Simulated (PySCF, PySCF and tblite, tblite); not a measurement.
# C6H11NSi: a path driven as ring inversion, and NMR exchange, part 2 of 4

PySCF and tblite. Atoms count from 0. The steps go on from the part before.

## Step 12: Shieldings, saddle of leg 2: PBE0/pcSseg-1 in water

What the job is given:

```
{"job": {"kind": "nmr", "xc": "PBE0", "basis": "pcSseg-1", "solvent": "water", "pop": false}, "charge": 0, "multiplicity": 1}
N      3.253127     0.227465    -1.825029
C      2.559583     0.339263    -0.919828
Si     1.412492     0.515102     0.548928
C      0.579753    -1.164833     0.850714
C     -0.389314    -1.495115    -0.288442
C     -1.420423    -0.392737    -0.620719
C     -1.357249     0.865628     0.244885
C     -0.047748     1.634596     0.061884
H      2.224211     0.991827     1.673869
H      1.307230    -1.973353     0.932287
H      0.040016    -1.140693     1.798816
H     -0.920113    -2.416095    -0.034724
H      0.201399    -1.707821    -1.182168
H     -1.290214    -0.086773    -1.661367
H     -2.426430    -0.809421    -0.535617
H     -1.489266     0.602773     1.296259
H     -2.196013     1.510048    -0.033520
H     -0.072436     2.539310     0.670545
H      0.031391     1.960829    -0.976776
```

The program printed:

```text
coarse grid: 16024 points
cycle   1  E = -578.8860672295  dE =  7.664e-01  |g| = 5.063e-01  |ddm| = 3.924e+00
cycle   2  E = -578.8230807171  dE =  6.299e-02  |g| = 7.355e-01  |ddm| = 9.544e-01
cycle   3  E = -578.9469986252  dE = -1.239e-01  |g| = 1.643e-01  |ddm| = 5.524e-01
cycle   4  E = -578.9524547306  dE = -5.456e-03  |g| = 4.598e-02  |ddm| = 1.149e-01
cycle   5  E = -578.9529103485  dE = -4.556e-04  |g| = 1.029e-02  |ddm| = 3.881e-02
cycle   6  E = -578.9529361008  dE = -2.575e-05  |g| = 1.617e-03  |ddm| = 1.143e-02
cycle   7  E = -578.9529367543  dE = -6.535e-07  |g| = 2.743e-04  |ddm| = 1.829e-03
final grid: 149264 points
cycle   8  E = -579.0016135712  dE = -4.972e-05  |g| = 8.800e-03  |ddm| = 3.552e-02
cycle   9  E = -579.0016036778  dE =  9.893e-06  |g| = 1.082e-02  |ddm| = 1.644e-02
cycle  10  E = -579.0016337109  dE = -3.003e-05  |g| = 8.099e-04  |ddm| = 9.106e-03
cycle  11  E = -579.0016338125  dE = -1.015e-07  |g| = 5.006e-04  |ddm| = 8.232e-04
cycle  12  E = -579.0016338629  dE = -5.041e-08  |g| = 1.347e-04  |ddm| = 3.283e-04
cycle  13  E = -579.0016338667  dE = -3.862e-09  |g| = 2.759e-05  |ddm| = 1.153e-04
cycle  14  E = -579.0016338669  dE = -1.769e-10  |g| = 5.929e-06  |ddm| = 2.959e-05
converged SCF energy = -579.0016338669

GIAO shielding tensors (ppm)
atom      isotropic    diamagn.    paramagn.     s11        s22        s33       span
  0 N      -69.642     340.396    -410.038   -262.290   -247.842    301.207    563.497
  1 C       53.940     261.790    -207.850    -66.161    -60.512    288.493    354.654
  2 Si     391.896     879.051    -487.155    367.895    378.585    429.209     61.313
  3 C      181.950     252.470     -70.520    175.298    183.298    187.255     11.957
  4 C      168.840     247.432     -78.592    156.492    172.226    177.801     21.310
  5 C      162.154     247.776     -85.622    153.155    162.819    170.489     17.334
  6 C      166.332     247.777     -81.446    161.915    168.298    168.783      6.868
  7 C      176.796     252.831     -76.035    165.026    176.949    188.414     23.388
  8 H       27.049      27.117      -0.067     23.432     24.646     33.070      9.637
  9 H       30.706      29.795       0.911     26.133     27.638     38.346     12.212
 10 H       30.590      31.085      -0.495     26.298     27.815     37.655     11.357
 11 H       29.487      30.305      -0.818     23.235     28.165     37.060     13.825
 12 H       29.955      32.001      -2.046     25.682     28.351     35.831     10.149
 13 H       30.255      31.834      -1.579     25.984     28.777     36.005     10.021
 14 H       29.793      30.416      -0.622     23.853     28.338     37.189     13.336
 15 H       30.225      31.524      -1.299     27.119     27.611     35.946      8.827
 16 H       29.869      29.910      -0.041     23.977     27.977     37.652     13.675
 17 H       30.342      29.436       0.905     24.987     27.732     38.306     13.319
 18 H       30.795      31.203      -0.409     26.606     28.643     37.134     10.528
```

It took 31 s on 1 thread of INTEL XEON PLATINUM 8581C at 2.10GHz, shared host.

This run: HOMO -7.98 eV, LUMO -0.30 eV; dipole 5.42 D.

## Step 13: Shieldings, end: PBE0/pcSseg-1 in water

What the job is given:

```
{"job": {"kind": "nmr", "xc": "PBE0", "basis": "pcSseg-1", "solvent": "water", "pop": false}, "charge": 0, "multiplicity": 1}
N      2.980262     0.527777    -1.955969
C      2.403114     0.451950    -0.968961
Si     1.433197     0.320533     0.628238
C      0.600480    -1.387180     0.644445
C     -0.552510    -1.428752    -0.360312
C     -1.581755    -0.323714    -0.125130
C     -1.061252     1.073148    -0.462336
C      0.000336     1.563943     0.524033
H      2.373463     0.555668     1.728044
H      1.309796    -2.183585     0.414721
H      0.209661    -1.595941     1.642557
H     -1.053327    -2.398722    -0.292372
H     -0.155277    -1.336864    -1.374567
H     -2.458166    -0.527150    -0.745394
H     -1.905005    -0.347079     0.919205
H     -1.901807     1.772952    -0.462938
H     -0.643195     1.063988    -1.472335
H     -0.456880     1.681563     1.508762
H      0.346372     2.553135     0.220748
```

The program printed:

```text
coarse grid: 16024 points
cycle   1  E = -578.8946592393  dE =  7.730e-01  |g| = 5.068e-01  |ddm| = 3.903e+00
cycle   2  E = -578.8328934601  dE =  6.177e-02  |g| = 7.324e-01  |ddm| = 9.581e-01
cycle   3  E = -578.9557777010  dE = -1.229e-01  |g| = 1.646e-01  |ddm| = 5.530e-01
cycle   4  E = -578.9612596055  dE = -5.482e-03  |g| = 4.557e-02  |ddm| = 1.154e-01
cycle   5  E = -578.9617081326  dE = -4.485e-04  |g| = 1.011e-02  |ddm| = 3.867e-02
cycle   6  E = -578.9617329359  dE = -2.480e-05  |g| = 1.523e-03  |ddm| = 1.128e-02
cycle   7  E = -578.9617335217  dE = -5.859e-07  |g| = 2.373e-04  |ddm| = 1.764e-03
final grid: 149264 points
cycle   8  E = -579.0099202537  dE = -4.564e-05  |g| = 8.663e-03  |ddm| = 3.240e-02
cycle   9  E = -579.0099108066  dE =  9.447e-06  |g| = 1.063e-02  |ddm| = 1.629e-02
cycle  10  E = -579.0099398350  dE = -2.903e-05  |g| = 7.804e-04  |ddm| = 8.942e-03
cycle  11  E = -579.0099399250  dE = -8.999e-08  |g| = 4.946e-04  |ddm| = 7.923e-04
cycle  12  E = -579.0099399746  dE = -4.958e-08  |g| = 1.217e-04  |ddm| = 3.242e-04
cycle  13  E = -579.0099399778  dE = -3.175e-09  |g| = 2.551e-05  |ddm| = 1.054e-04
cycle  14  E = -579.0099399779  dE = -1.494e-10  |g| = 5.479e-06  |ddm| = 2.737e-05
converged SCF energy = -579.0099399779

GIAO shielding tensors (ppm)
atom      isotropic    diamagn.    paramagn.     s11        s22        s33       span
  0 N      -70.332     340.558    -410.890   -262.902   -250.213    302.119    565.021
  1 C       54.223     262.016    -207.793    -65.527    -59.515    287.710    353.237
  2 Si     394.720     878.907    -484.188    371.472    384.367    428.320     56.847
  3 C      173.840     252.426     -78.586    160.963    177.923    182.632     21.670
  4 C      159.148     248.005     -88.857    149.387    158.074    169.983     20.596
  5 C      154.708     248.422     -93.714    149.254    156.010    158.861      9.607
  6 C      159.145     248.010     -88.865    149.390    158.052    169.993     20.603
  7 C      173.865     252.424     -78.558    160.993    177.928    182.675     21.683
  8 H       27.122      26.925       0.197     23.350     24.905     33.111      9.761
  9 H       30.410      29.820       0.591     26.060     27.375     37.797     11.737
 10 H       30.647      30.694      -0.047     26.591     28.168     37.182     10.590
 11 H       29.480      30.330      -0.850     23.750     27.846     36.845     13.095
 12 H       30.146      32.354      -2.208     27.171     28.536     34.731      7.560
 13 H       29.833      30.542      -0.709     24.522     28.097     36.880     12.358
 14 H       30.523      31.659      -1.136     27.155     28.775     35.637      8.482
 15 H       29.479      30.322      -0.843     23.746     27.847     36.843     13.098
 16 H       30.147      32.349      -2.202     27.172     28.539     34.730      7.558
 17 H       30.645      30.683      -0.038     26.588     28.165     37.183     10.595
 18 H       30.410      29.802       0.607     26.059     27.373     37.797     11.738
```

Run time: 31 s. Hardware: 1 thread of INTEL XEON PLATINUM 8581C at 2.10GHz, shared host.

Key values: HOMO -7.93 eV, LUMO -0.19 eV; dipole 5.36 D.

## Step 14: Single-point energy, saddle of leg 1: PBE0/pcSseg-1 in water

What the job is given:

```
{"job": {"kind": "sp", "xc": "PBE0", "basis": "pcSseg-1", "solvent": "water", "pop": false}, "charge": 0, "multiplicity": 1}
N      3.065334     0.562817    -1.976801
C      2.430396     0.547765    -1.022912
Si     1.370204     0.519246     0.522344
C      0.725845    -1.258458     0.748591
C     -0.608746    -1.558850     0.038812
C     -1.187869    -0.400243    -0.774130
C     -1.403689     0.855437     0.070969
C     -0.115410     1.668389     0.211240
H      2.242822     0.944455     1.623765
H      1.486981    -1.962089     0.409210
H      0.611868    -1.443689     1.817752
H     -1.352301    -1.850773     0.784735
H     -0.478315    -2.411079    -0.631285
H     -0.523838    -0.163560    -1.609765
H     -2.141518    -0.727906    -1.195182
H     -1.764736     0.560849     1.059252
H     -2.176486     1.479108    -0.385170
H     -0.226844     2.398595     1.013331
H      0.046302     2.239987    -0.704756
```

The program printed:

```text
coarse grid: 16024 points
cycle   1  E = -578.8863795446  dE =  7.663e-01  |g| = 5.051e-01  |ddm| = 3.919e+00
cycle   2  E = -578.8254070914  dE =  6.097e-02  |g| = 7.295e-01  |ddm| = 9.527e-01
cycle   3  E = -578.9467361538  dE = -1.213e-01  |g| = 1.669e-01  |ddm| = 5.508e-01
cycle   4  E = -578.9524249363  dE = -5.689e-03  |g| = 4.406e-02  |ddm| = 1.166e-01
cycle   5  E = -578.9528425847  dE = -4.176e-04  |g| = 1.021e-02  |ddm| = 3.851e-02
cycle   6  E = -578.9528680941  dE = -2.551e-05  |g| = 1.502e-03  |ddm| = 1.151e-02
cycle   7  E = -578.9528686652  dE = -5.711e-07  |g| = 2.282e-04  |ddm| = 1.747e-03
final grid: 149264 points
cycle   8  E = -579.0015290219  dE = -4.115e-05  |g| = 8.618e-03  |ddm| = 3.326e-02
cycle   9  E = -579.0015198186  dE =  9.203e-06  |g| = 1.055e-02  |ddm| = 1.627e-02
cycle  10  E = -579.0015483736  dE = -2.855e-05  |g| = 7.896e-04  |ddm| = 8.941e-03
cycle  11  E = -579.0015484653  dE = -9.173e-08  |g| = 5.054e-04  |ddm| = 7.900e-04
cycle  12  E = -579.0015485176  dE = -5.224e-08  |g| = 1.107e-04  |ddm| = 3.282e-04
cycle  13  E = -579.0015485202  dE = -2.661e-09  |g| = 2.274e-05  |ddm| = 9.981e-05
cycle  14  E = -579.0015485203  dE = -1.190e-10  |g| = 4.975e-06  |ddm| = 2.568e-05
converged SCF energy = -579.0015485203
```

It took 16 s on 1 thread of INTEL XEON PLATINUM 8581C at 2.10GHz, shared host.

This run: HOMO -7.96 eV, LUMO -0.19 eV; dipole 5.53 D.

Single-point energy, minimum 1: PBE0/pcSseg-1 in water:

What the job is given:

```
{"job": {"kind": "sp", "xc": "PBE0", "basis": "pcSseg-1", "solvent": "water", "pop": false}, "charge": 0, "multiplicity": 1}
N      2.850547     0.300893    -2.151595
C      2.310314     0.387283    -1.144719
Si     1.401375     0.526067     0.486861
C      0.626095    -1.159373     0.893141
C     -0.473615    -1.554401    -0.104341
C     -1.173953    -0.369623    -0.783364
C     -1.380788     0.826622     0.145951
C     -0.105505     1.668603     0.252977
H      2.383638     0.982832     1.475245
H      1.370609    -1.953571     0.944954
H      0.195402    -1.084538     1.893908
H     -1.219489    -2.158902     0.418269
H     -0.040388    -2.182324    -0.885341
H     -0.582348    -0.039382    -1.641501
H     -2.136881    -0.713189    -1.167687
H     -1.678938     0.470772     1.134243
H     -2.194119     1.449654    -0.234190
H     -0.199076     2.374192     1.079287
H      0.003791     2.267086    -0.653207
```

The program printed:

```text
coarse grid: 16024 points
cycle   1  E = -578.8874148436  dE =  7.742e-01  |g| = 5.058e-01  |ddm| = 3.934e+00
cycle   2  E = -578.8252575734  dE =  6.216e-02  |g| = 7.327e-01  |ddm| = 9.593e-01
cycle   3  E = -578.9482427330  dE = -1.230e-01  |g| = 1.644e-01  |ddm| = 5.562e-01
cycle   4  E = -578.9537020839  dE = -5.459e-03  |g| = 4.593e-02  |ddm| = 1.158e-01
cycle   5  E = -578.9541568393  dE = -4.548e-04  |g| = 1.036e-02  |ddm| = 4.009e-02
cycle   6  E = -578.9541829353  dE = -2.610e-05  |g| = 1.554e-03  |ddm| = 1.179e-02
cycle   7  E = -578.9541835450  dE = -6.097e-07  |g| = 2.471e-04  |ddm| = 1.833e-03
final grid: 149264 points
cycle   8  E = -579.0022449820  dE = -4.386e-05  |g| = 8.573e-03  |ddm| = 3.202e-02
cycle   9  E = -579.0022355736  dE =  9.408e-06  |g| = 1.054e-02  |ddm| = 1.598e-02
cycle  10  E = -579.0022640290  dE = -2.846e-05  |g| = 8.248e-04  |ddm| = 8.963e-03
cycle  11  E = -579.0022641336  dE = -1.047e-07  |g| = 5.083e-04  |ddm| = 8.346e-04
cycle  12  E = -579.0022641861  dE = -5.241e-08  |g| = 1.244e-04  |ddm| = 3.350e-04
cycle  13  E = -579.0022641894  dE = -3.332e-09  |g| = 2.509e-05  |ddm| = 1.093e-04
cycle  14  E = -579.0022641895  dE = -1.462e-10  |g| = 5.758e-06  |ddm| = 2.834e-05
converged SCF energy = -579.0022641895
```

It took 17 s on 1 thread of INTEL XEON PLATINUM 8581C at 2.10GHz, shared host.

Key values: HOMO -7.98 eV, LUMO -0.25 eV; dipole 5.42 D.

## Step 15: Single-point energy, minimum 2: PBE0/pcSseg-1 in water

What the job is given:

```
{"job": {"kind": "sp", "xc": "PBE0", "basis": "pcSseg-1", "solvent": "water", "pop": false}, "charge": 0, "multiplicity": 1}
N      3.736053     0.337477    -1.283412
C      2.843742     0.392811    -0.566959
Si     1.384511     0.473640     0.600613
C      0.574830    -1.246028     0.691703
C     -0.417871    -1.367056    -0.466220
C     -1.628940    -0.434986    -0.332650
C     -1.333924     0.954116     0.248673
C      0.013280     1.526139    -0.194511
H      1.879207     0.979174     1.885927
H      1.311301    -2.047170     0.620938
H      0.051099    -1.385045     1.638359
H     -0.783504    -2.394830    -0.536680
H      0.106900    -1.153430    -1.401026
H     -2.073748    -0.321137    -1.324230
H     -2.379991    -0.911553     0.302440
H     -1.350973     0.903872     1.340355
H     -2.141086     1.628484    -0.049469
H      0.079408     2.570629     0.111513
H      0.073824     1.516022    -1.284055
```

The program printed:

```text
coarse grid: 16024 points
cycle   1  E = -578.8876564924  dE =  7.731e-01  |g| = 5.077e-01  |ddm| = 3.922e+00
cycle   2  E = -578.8227075057  dE =  6.495e-02  |g| = 7.421e-01  |ddm| = 9.639e-01
cycle   3  E = -578.9489572635  dE = -1.262e-01  |g| = 1.638e-01  |ddm| = 5.619e-01
cycle   4  E = -578.9543812522  dE = -5.424e-03  |g| = 4.618e-02  |ddm| = 1.148e-01
cycle   5  E = -578.9548386583  dE = -4.574e-04  |g| = 1.055e-02  |ddm| = 4.023e-02
cycle   6  E = -578.9548658280  dE = -2.717e-05  |g| = 1.629e-03  |ddm| = 1.210e-02
cycle   7  E = -578.9548664875  dE = -6.595e-07  |g| = 2.822e-04  |ddm| = 1.828e-03
final grid: 149264 points
cycle   8  E = -579.0036079982  dE = -4.940e-05  |g| = 8.746e-03  |ddm| = 3.401e-02
cycle   9  E = -579.0035981631  dE =  9.835e-06  |g| = 1.078e-02  |ddm| = 1.668e-02
cycle  10  E = -579.0036278556  dE = -2.969e-05  |g| = 9.111e-04  |ddm| = 9.246e-03
cycle  11  E = -579.0036279841  dE = -1.284e-07  |g| = 5.603e-04  |ddm| = 9.065e-04
cycle  12  E = -579.0036280481  dE = -6.408e-08  |g| = 1.246e-04  |ddm| = 3.621e-04
cycle  13  E = -579.0036280515  dE = -3.325e-09  |g| = 2.847e-05  |ddm| = 1.150e-04
cycle  14  E = -579.0036280517  dE = -1.880e-10  |g| = 6.122e-06  |ddm| = 3.093e-05
converged SCF energy = -579.0036280517
```

It took 17 s on 1 thread of INTEL XEON PLATINUM 8581C at 2.10GHz, shared host.

This run: HOMO -8.02 eV, LUMO -0.29 eV; dipole 5.43 D.

**Single-point energy, saddle of leg 3: PBE0/pcSseg-1 in water**

What the job is given:

```
{"job": {"kind": "sp", "xc": "PBE0", "basis": "pcSseg-1", "solvent": "water", "pop": false}, "charge": 0, "multiplicity": 1}
N      4.013640     0.628908    -0.740000
C      2.994695     0.548523    -0.222514
Si     1.335344     0.404960     0.628976
C      0.659564    -1.363398     0.433027
C     -0.537113    -1.344370    -0.519468
C     -1.669878    -0.450209    -0.015990
C     -1.348726     1.057851     0.087847
C      0.071124     1.453499    -0.323469
H      1.534572     0.824934     2.021671
H      1.417354    -2.048213     0.049914
H      0.338905    -1.761746     1.397022
H     -0.930071    -2.359592    -0.625559
H     -0.217149    -1.019331    -1.511110
H     -2.525322    -0.586365    -0.681211
H     -1.972362    -0.818085     0.967609
H     -1.505471     1.383242     1.118623
H     -2.057400     1.616599    -0.528457
H      0.202596     2.520217    -0.138026
H      0.195696     1.312574    -1.398884
```

The program printed:

```text
coarse grid: 16024 points
cycle   1  E = -578.8865402938  dE =  7.690e-01  |g| = 5.064e-01  |ddm| = 3.914e+00
cycle   2  E = -578.8219224800  dE =  6.462e-02  |g| = 7.407e-01  |ddm| = 9.547e-01
cycle   3  E = -578.9473368448  dE = -1.254e-01  |g| = 1.651e-01  |ddm| = 5.546e-01
cycle   4  E = -578.9528771002  dE = -5.540e-03  |g| = 4.536e-02  |ddm| = 1.145e-01
cycle   5  E = -578.9533174208  dE = -4.403e-04  |g| = 1.062e-02  |ddm| = 3.856e-02
cycle   6  E = -578.9533451331  dE = -2.771e-05  |g| = 1.589e-03  |ddm| = 1.172e-02
cycle   7  E = -578.9533457607  dE = -6.276e-07  |g| = 2.667e-04  |ddm| = 1.751e-03
final grid: 149264 points
cycle   8  E = -579.0013679406  dE = -4.892e-05  |g| = 8.503e-03  |ddm| = 3.234e-02
cycle   9  E = -579.0013587677  dE =  9.173e-06  |g| = 1.046e-02  |ddm| = 1.576e-02
cycle  10  E = -579.0013864964  dE = -2.773e-05  |g| = 1.116e-03  |ddm| = 8.772e-03
cycle  11  E = -579.0013866998  dE = -2.034e-07  |g| = 6.278e-04  |ddm| = 9.697e-04
cycle  12  E = -579.0013867812  dE = -8.146e-08  |g| = 1.140e-04  |ddm| = 4.022e-04
cycle  13  E = -579.0013867841  dE = -2.890e-09  |g| = 2.639e-05  |ddm| = 1.118e-04
cycle  14  E = -579.0013867843  dE = -1.594e-10  |g| = 5.951e-06  |ddm| = 2.746e-05
converged SCF energy = -579.0013867843
```

Run time: 16 s. Hardware: 1 thread of INTEL XEON PLATINUM 8581C at 2.10GHz, shared host.

In short: HOMO -7.99 eV, LUMO -0.26 eV; dipole 5.49 D.

## Step 16: Single-point energy, minimum 3: PBE0/pcSseg-1 in water

What the job is given:

```
{"job": {"kind": "sp", "xc": "PBE0", "basis": "pcSseg-1", "solvent": "water", "pop": false}, "charge": 0, "multiplicity": 1}
N      4.090363     0.782432    -0.328419
C      3.017242     0.614759     0.035604
Si     1.271031     0.334003     0.642350
C      0.698459    -1.423757     0.180852
C     -0.674352    -1.352092    -0.494643
C     -1.603940    -0.391369     0.246064
C     -1.370280     1.082188    -0.112573
C      0.100239     1.453876    -0.346576
H      1.289772     0.603755     2.086735
H      1.408316    -1.926668    -0.477550
H      0.620791    -2.040290     1.077936
H     -1.119572    -2.350042    -0.514352
H     -0.566559    -1.025222    -1.530462
H     -2.645069    -0.638450     0.026243
H     -1.458204    -0.534760     1.319994
H     -1.772760     1.695835     0.696148
H     -1.941067     1.325019    -1.012585
H      0.248500     2.510187    -0.122801
H      0.337368     1.335401    -1.406705
```

The program printed:

```text
coarse grid: 16024 points
cycle   1  E = -578.8869596352  dE =  7.789e-01  |g| = 5.058e-01  |ddm| = 3.910e+00
cycle   2  E = -578.8222774899  dE =  6.468e-02  |g| = 7.405e-01  |ddm| = 9.538e-01
cycle   3  E = -578.9475719974  dE = -1.253e-01  |g| = 1.650e-01  |ddm| = 5.560e-01
cycle   4  E = -578.9531180192  dE = -5.546e-03  |g| = 4.504e-02  |ddm| = 1.141e-01
cycle   5  E = -578.9535501880  dE = -4.322e-04  |g| = 1.086e-02  |ddm| = 3.915e-02
cycle   6  E = -578.9535794003  dE = -2.921e-05  |g| = 1.512e-03  |ddm| = 1.218e-02
cycle   7  E = -578.9535799743  dE = -5.740e-07  |g| = 2.327e-04  |ddm| = 1.707e-03
final grid: 149264 points
cycle   8  E = -579.0017206365  dE = -4.387e-05  |g| = 8.479e-03  |ddm| = 3.079e-02
cycle   9  E = -579.0017114334  dE =  9.203e-06  |g| = 1.043e-02  |ddm| = 1.583e-02
cycle  10  E = -579.0017392167  dE = -2.778e-05  |g| = 9.577e-04  |ddm| = 8.897e-03
cycle  11  E = -579.0017393674  dE = -1.507e-07  |g| = 5.612e-04  |ddm| = 8.997e-04
cycle  12  E = -579.0017394316  dE = -6.422e-08  |g| = 1.203e-04  |ddm| = 3.546e-04
cycle  13  E = -579.0017394348  dE = -3.184e-09  |g| = 2.356e-05  |ddm| = 1.101e-04
cycle  14  E = -579.0017394349  dE = -1.214e-10  |g| = 5.193e-06  |ddm| = 2.547e-05
converged SCF energy = -579.0017394349
```

Run time: 16 s. Hardware: 1 thread of INTEL XEON PLATINUM 8581C at 2.10GHz, shared host.

This run: HOMO -7.98 eV, LUMO -0.27 eV; dipole 5.59 D.

(Part 2 of 4 ends here.)

Hardware for the timed runs behind this: one thread of Intel Xeon Platinum 8581C. The machines were shared with other jobs.
